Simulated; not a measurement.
A first try at an atomisation energy of CH5GeNO, SMILES [NH2][GeH]1[CH2][O]1, using the program through its Python package.

`ch5geno.py`:
```python
"""Energy to split CH5GeNO into its atoms."""

from collections import Counter

import dft as az

SETTINGS = {
    "basis_set": "cc-pVDZ",
    "xc": "CAM-B3LYP",
}


def single_point(molecule, charge=0, unpaired=0):
    calc = molecule.calculation().basis(gaussian=SETTINGS["basis_set"]).functional(SETTINGS["xc"])
    if charge:
        calc = calc.charge(charge)
    if unpaired:
        calc = calc.spin("collinear", total=unpaired)
    report = calc.report
    if report["published_state_doubts"]:
        print("  doubts:", report["published_state_doubts"])
    return report["free_energy_ev"]


def main() -> None:
    mol = (
        az.Crystal.molecule()
        .atom("N", (-0.6493, 1.4021, -0.8247))
        .atom("Ge", (0.6955, 0.3575, -0.2506))
        .atom("C", (0.1507, -0.9628, 1.0348))
        .atom("O", (0.1773, -1.3756, -0.2378))
        .atom("H", (-1.1188, 0.9643, -1.6822))
        .atom("H", (-1.422, 1.4568, -0.0851))
        .atom("H", (2.0136, 0.3532, -1.1085))
        .atom("H", (-0.7792, -0.8079, 1.499))
        .atom("H", (1.0207, -1.4339, 1.638))
    )

    # unpaired electrons of the ground-state atoms
    unpaired = {"N": 3, "Ge": 2, "C": 2, "O": 2, "H": 1}
    counts = Counter(site.symbol for site in mol.cartesian_sites)
    atom_energy = {s: single_point(az.Crystal.molecule().atom(s, (0, 0, 0)), 0, unpaired[s]) for s in counts}
    whole = single_point(mol, 0, 0)
    for s, e in atom_energy.items():
        print(f"{s:2s} x{counts[s]}  {e:14.5f} eV")
    print(f"CH5GeNO: {whole:.5f} eV")
    split = sum(counts[s] * e for s, e in atom_energy.items()) - whole
    print(f"atomisation energy (no zero-point term): {96.485332 * split:.1f} kJ/mol, {split / sum(counts.values()):.3f} eV an atom")


if __name__ == "__main__":
    main()
```

```console
$ python ch5geno.py
Traceback (most recent call last):
  File "ch5geno.py", line 52, in <module>
    main()
    ~~~~^^
  File "ch5geno.py", line 42, in main
    atom_energy = {s: single_point(az.Crystal.molecule().atom(s, (0, 0, 0)), 0, unpaired[s]) for s in counts}
                      ~~~~~~~~~~~~^^^^^^^^^^^^^^^^^^^^^^^^^^^^^^^^^^^^^^^^^^^^^^^^^^^^^^^^^^
  File "ch5geno.py", line 19, in single_point
    report = calc.report
             ^^^^^^^^^^^
AttributeError: 'Calculation' object has no attribute 'report'
$ echo $?
1
```

What is wrong, and how is it mended?

The fault: the calculation is never run. Mended:

```diff
--- before
+++ after
@@ -18,3 +18,3 @@
         calc = calc.spin("collinear", total=unpaired)
-    report = calc.report
+    report = calc.run(threads=1, pin="off").report
     if report["published_state_doubts"]:
```

The mended script runs so:

`python ch5geno.py` gives:
```text
N  x1     -1484.85634 eV
Ge x1    -56518.32195 eV
C  x1     -1029.38945 eV
O  x1     -2042.07574 eV
H  x5       -13.54839 eV
CH5GeNO: -61172.45976 eV
atomisation energy (no zero-point term): 2901.7 kJ/mol, 3.342 eV an atom
```

Caveats:
- Total energies depend on the basis set; only differences at equal settings carry meaning.
- The geometry is a force-field or estimated start, not a minimum of this method, and the basis set is short of its limit. All parts are taken at fixed geometry, without zero-point energy.
- Run time: 5.2 s on 1 thread of Arm Neoverse V2, on a shared host, peak memory 0.28 GiB.
